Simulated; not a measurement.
# HgBr3: the cost of one run

Method: DFT PBE, scalar-relativistic, plane waves, PAW.

1 further run of the same task is left out (it didn't finish).

## 1. The starting structure

It takes space group P6_3/mcm (No. 193, hexagonal). Conventional cell: a = 7.160 Å, b = 7.160 Å, c = 6.970 Å, α = 90.00°, β = 90.00°, γ = 120.00°. Hg (site symmetry -3m) is surrounded by 6 Br at 2.55 Å. Br (site symmetry m2m) has 2 Hg at 2.55 Å as nearest neighbours.

Structure file:

```cif
data_structure
_symmetry_space_group_name_H-M 'P 1'
_symmetry_Int_Tables_number 1
_cell_length_a 7.1596
_cell_length_b 7.1596
_cell_length_c 6.9704
_cell_angle_alpha 90.000
_cell_angle_beta 90.000
_cell_angle_gamma 120.000
_cell_volume 309.43
loop_
_atom_site_label
_atom_site_type_symbol
_atom_site_fract_x
_atom_site_fract_y
_atom_site_fract_z
_atom_site_occupancy
Hg1 Hg 0.00000 0.00000 0.00000 1
Hg2 Hg 0.00000 0.00000 0.50000 1
Br1 Br 0.26000 0.00000 0.25000 1
Br2 Br 0.26000 0.26000 0.75000 1
Br3 Br 0.00000 0.26000 0.25000 1
Br4 Br 0.74000 0.00000 0.75000 1
Br5 Br 0.74000 0.74000 0.25000 1
Br6 Br 0.00000 0.74000 0.75000 1
```

This is candidate A: anti-K3N type (P6_3/mcm, No. 193).

(A quick probe on a coarse mesh, which set the mesh and smearing, is not shown.)

## 3. Rough relaxation on the coarse mesh (candidate A)

Input file input.yaml:

```yaml
crystal:
  lattice:
    - [7.1595572104, 0.0, 0.0]
    - [-3.5797786052, 6.2003584241, 0.0]
    - [0.0, 0.0, 6.9704214627]
  atoms:
    - { symbol: Hg, position: [0.0, 0.0, 0.0] }
    - { symbol: Hg, position: [0.0, 0.0, 0.5] }
    - { symbol: Br, position: [0.26, 0.0, 0.25] }
    - { symbol: Br, position: [0.26, 0.26, 0.75] }
    - { symbol: Br, position: [0.0, 0.26, 0.25] }
    - { symbol: Br, position: [0.74, 0.0, 0.75] }
    - { symbol: Br, position: [0.74, 0.74, 0.25] }
    - { symbol: Br, position: [0.0, 0.74, 0.75] }
basis:
  ecutwfc: 420
kpoints:
  mp_grid: { grid: [3, 3, 4] }
hamiltonian:
  xc: pbe
scf:
  occupations: { method: gaussian, width: 0.1 }
  lower_state_search: "off"
output:
  forces: true
  stress: true
  eigenvalues: true
relax:
  adjacent_minimum: "off"
  f_tol: 0.04
  max_steps: 70
  cell: { stress_tol: 0.4 }
```

Run with:

```bash
dft run input.yaml --threads 1 --pin off --max-ram 2560MiB --backend cpu --events-out ev --progress --plain --runs-dir out
```

Q: Estimate wall time and peak memory on 1 thread of Arm Neoverse V2, shared host.

About 66 s, with a peak of 0.53 GiB.
